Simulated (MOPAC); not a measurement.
# PM6-DH+ (COSMO acetonitrile) run of CH7BN2 (SMILES CNBN)

What is the vertical ionisation energy of CH7BN2 at PM6-DH+ (COSMO acetonitrile)? 

Program for the calculation: MOPAC 23.2.5.

2 further runs of the same task are left out: 1 that didn't finish, 1 set aside as unsound or not needed.

## Step 1: The molecule

CH7BN2: 11 atoms, total charge 0, spin state singlet. SMILES: `CNBN`. The shape is that of a GFN2-xTB optimisation. This is one conformer, not always the lowest.

Bond lengths: C1–N2 1.440 Å, N2–B3 1.401 Å, B3–N4 1.404 Å, C1–H5 1.097 Å, C1–H6 1.096 Å, C1–H7 1.088 Å, N2–H8 1.009 Å, B3–H9 1.172 Å, N4–H10 1.005 Å, N4–H11 1.003 Å. Some angles: C1–N2–B3 127.3°, N2–B3–N4 120.1°, C1–N2–H8 112.7°, B3–N2–H8 120.1°, N2–C1–H5 111.4°, N2–C1–H6 111.4°, N2–C1–H7 109.0°, N2–B3–H9 120.1°, N4–B3–H9 119.8°, B3–N4–H10 123.7°.

## Step 2: Energy and forces at PM6-DH+ (COSMO acetonitrile)

ch7bn2.mop reads:

```
GRADIENTS PULAY 1SCF PRECISE DAMP=0.5 MULLIK ITRY=400 SINGLET PL EPS=35.7 PM6-DH+ AUX(PRECISION=9) THREADS=1


C
N 1 r2
B 2 r3 1 a3
N 3 r4 2 a4 1 d4
H 1 r5 2 a5 3 d5
H 1 r6 5 a6 2 d6
H 1 r7 6 a7 5 d7
H 2 r8 3 a8 4 d8
H 3 r9 2 a9 8 d9
H 4 r10 3 a10 9 d10
H 4 r11 10 a11 3 d11

r2 1.440336
r3 1.400658
a3 127.278290
r4 1.403629
a4 120.089650
d4 -179.907880
r5 1.096767
a5 111.386270
d5 119.234220
r6 1.096106
a6 108.017890
d6 -122.647270
r7 1.087983
a7 108.499720
d7 117.341740
r8 1.009258
a8 120.067870
d8 -0.081420
r9 1.172042
a9 120.111760
d9 179.947400
r10 1.004900
a10 123.653660
d10 -179.976640
r11 1.002848
a11 113.054960
d11 -179.803670
```

Run with:

```sh
$ mopac ch7bn2.mop
```

ch7bn2.out:

```text
MOPAC v23.2.5
PM6-DH+ CALCULATION RESULTS
[...]
           Empirical Formula: C H7 N2 B  =    11 atoms
      MOLECULAR POINT GROUP   :   Cs
[...]
     SCF FIELD WAS ACHIEVED
[...]
          FINAL HEAT OF FORMATION =        -41.96573 KCAL/MOL =    -175.58460 KJ/MOL
          VAN DER WAALS AREA      =        105.97 SQUARE ANGSTROMS
          DIELECTRIC ENERGY       =         -0.24000 EV
          COSMO AREA              =        105.97 SQUARE ANGSTROMS
          COSMO VOLUME            =         86.98 CUBIC ANGSTROMS
          GRADIENT NORM           =         57.29621          =       17.27546 PER ATOM
          IONIZATION POTENTIAL    =          8.812644 EV
          HOMO LUMO ENERGIES (EV) =         -8.813  1.927
          NO. OF FILLED LEVELS    =         12
          MOLECULAR WEIGHT        =         57.8897         POINT GROUP:  Cs
[...]
                             CARTESIAN COORDINATES
   1    C        0.000000000     0.000000000     0.000000000
   2    N        1.440336000     0.000000000     0.000000000
   3    B        2.288696262     1.114507828     0.000000000
   4    N        3.681290832     0.938863523    -0.001952635
   5    H       -0.399940102    -0.498757635    -0.891171470
   6    H       -0.399962005    -0.511558801     0.883055123
   7    H       -0.354633638     1.028541187     0.006709500
   8    H        1.829061328    -0.931389999    -0.002645524
   9    H        1.838099900     2.196469374     0.002140083
  10    H        4.129124025     0.039272194    -0.004162076
  11    H        4.332314886     1.701664672    -0.004442478
           Empirical Formula: C H7 N2 B  =    11 atoms
[...]
              NET ATOMIC CHARGES AND DIPOLE CONTRIBUTIONS
  ATOM NO.   TYPE          CHARGE      No. of ELECS.   s-Pop       p-Pop
    1          C          -0.303833        4.3038     1.07672     3.22711
    2          N          -0.384109        5.3841     1.44407     3.94004
    3          B          -0.085909        3.0859     1.00695     2.07896
    4          N          -0.521139        5.5211     1.44619     4.07495
    5          H           0.148741        0.8513     0.85126
    6          H           0.148541        0.8515     0.85146
    7          H           0.158830        0.8412     0.84117
    8          H           0.243726        0.7563     0.75627
    9          H           0.085526        0.9145     0.91447
   10          H           0.248013        0.7520     0.75199
   11          H           0.261614        0.7384     0.73839
 DIPOLE           X         Y         Z       TOTAL
 POINT-CHG.    -0.399    -0.750    -0.009     0.849
 HYBRID         0.604    -0.773    -0.007     0.981
 SUM            0.205    -1.522    -0.016     1.536
[...]
 * JOB ENDED NORMALLY *
[...]
```

Wall time 0.04 s (1 thread of Intel Xeon 6975P-C (Granite Rapids), shared host).

## Step 3: The doublet cation

job.mop reads:

```
PM6-DH+ ITRY=400 DAMP=0.5 GRADIENTS PULAY 1SCF CHARGE=1 ++
PRECISE DOUBLET EPS=35.7 PL MULLIK AUX(PRECISION=6) THREADS=1
CH7BN2, PM6-DH+

C
N 1 r2
B 2 r3 1 a3
N 3 r4 2 a4 1 d4
H 1 r5 2 a5 3 d5
H 1 r6 5 a6 2 d6
H 1 r7 6 a7 5 d7
H 2 r8 3 a8 4 d8
H 3 r9 2 a9 8 d9
H 4 r10 3 a10 9 d10
H 4 r11 10 a11 3 d11

r2 1.440336
r3 1.400658
a3 127.278290
r4 1.403629
a4 120.089650
d4 -179.907880
r5 1.096767
a5 111.386270
d5 119.234220
r6 1.096106
a6 108.017890
d6 -122.647270
r7 1.087983
a7 108.499720
d7 117.341740
r8 1.009258
a8 120.067870
d8 -0.081420
r9 1.172042
a9 120.111760
d9 179.947400
r10 1.004900
a10 123.653660
d10 -179.976640
r11 1.002848
a11 113.054960
d11 -179.803670
```

Run with:

```sh
$ mopac job.mop
```

job.out:

```text
MOPAC v23.2.5
PM6-DH+ CALCULATION RESULTS
[...]
           Empirical Formula: C H7 N2 B  =    11 atoms
      MOLECULAR POINT GROUP   :   Cs
[...]
     SCF FIELD WAS ACHIEVED
[...]
          FINAL HEAT OF FORMATION =         89.48148 KCAL/MOL =     374.39051 KJ/MOL
          VAN DER WAALS AREA      =        105.97 SQUARE ANGSTROMS
          DIELECTRIC ENERGY       =         -2.62991 EV
          COSMO AREA              =        105.97 SQUARE ANGSTROMS
          COSMO VOLUME            =         86.98 CUBIC ANGSTROMS
          GRADIENT NORM           =         77.23615          =       23.28757 PER ATOM
          IONIZATION POTENTIAL    =         11.077493 EV
          ALPHA SOMO LUMO (EV)    =        -11.959  0.394
          BETA  SOMO LUMO (EV)    =        -11.077 -2.608
          NO. OF ALPHA ELECTRONS  =         12
          NO. OF BETA  ELECTRONS  =         11
          MOLECULAR WEIGHT        =         57.8897         POINT GROUP:  Cs
[...]
                             CARTESIAN COORDINATES
   1    C        0.000000000     0.000000000     0.000000000
   2    N        1.440336000     0.000000000     0.000000000
   3    B        2.288696262     1.114507828     0.000000000
   4    N        3.681290832     0.938863523    -0.001952635
   5    H       -0.399940102    -0.498757635    -0.891171470
   6    H       -0.399962005    -0.511558801     0.883055123
   7    H       -0.354633638     1.028541187     0.006709500
   8    H        1.829061328    -0.931389999    -0.002645524
   9    H        1.838099900     2.196469374     0.002140083
  10    H        4.129124025     0.039272194    -0.004162076
  11    H        4.332314886     1.701664672    -0.004442478
           Empirical Formula: C H7 N2 B  =    11 atoms
[...]
              NET ATOMIC CHARGES AND DIPOLE CONTRIBUTIONS
  ATOM NO.   TYPE          CHARGE      No. of ELECS.   s-Pop       p-Pop
    1          C          -0.408803        4.4088     1.09470     3.31411
    2          N           0.077605        4.9224     1.44123     3.48116
    3          B          -0.019617        3.0196     0.99740     2.02222
    4          N          -0.216377        5.2164     1.44414     3.77224
    5          H           0.226920        0.7731     0.77308
    6          H           0.226112        0.7739     0.77389
    7          H           0.204356        0.7956     0.79564
    8          H           0.268737        0.7313     0.73126
    9          H           0.089154        0.9108     0.91085
   10          H           0.267324        0.7327     0.73268
   11          H           0.284590        0.7154     0.71541
 DIPOLE           X         Y         Z       TOTAL
 POINT-CHG.     0.726    -1.399    -0.014     1.576
 HYBRID         0.693    -0.859    -0.003     1.103
 SUM            1.419    -2.258    -0.017     2.667
[...]
                    (S**2)  =    0.825878
[...]
 * JOB ENDED NORMALLY *
[...]
```

Wall time 0.04 s (1 thread of Intel Xeon 6975P-C (Granite Rapids), shared host).

## Step 4: Results

At PM6-DH+ (COSMO acetonitrile):

| quantity | value |
| --- | --- |
| singlet CH7BN2: dipole moment | 1.54 D |
| singlet CH7BN2: HOMO energy | -8.81 eV |
| singlet CH7BN2: LUMO energy | 1.93 eV |
| singlet CH7BN2: HOMO–LUMO gap | 10.74 eV |
| singlet CH7BN2: heat of formation | -42.0 kcal/mol |
| doublet cation: HOMO energy (over α and β) | -11.08 eV |
| doublet cation: LUMO energy (over α and β) | -2.61 eV |
| doublet cation: heat of formation | 89.5 kcal/mol |
| doublet cation: ⟨S²⟩ | 0.826 |
| vertical ionisation energy (to the doublet cation) | 5.700 eV |

In words: Removing an electron at fixed nuclei costs 5.70 eV (131 kcal/mol). The continuum is in equilibrium with both charges, so this lies below a true vertical value in solution, where the slow polarisation stays frozen. Mulliken charges (singlet CH7BN2) run from -0.73 on N4 to +0.32 on H11.
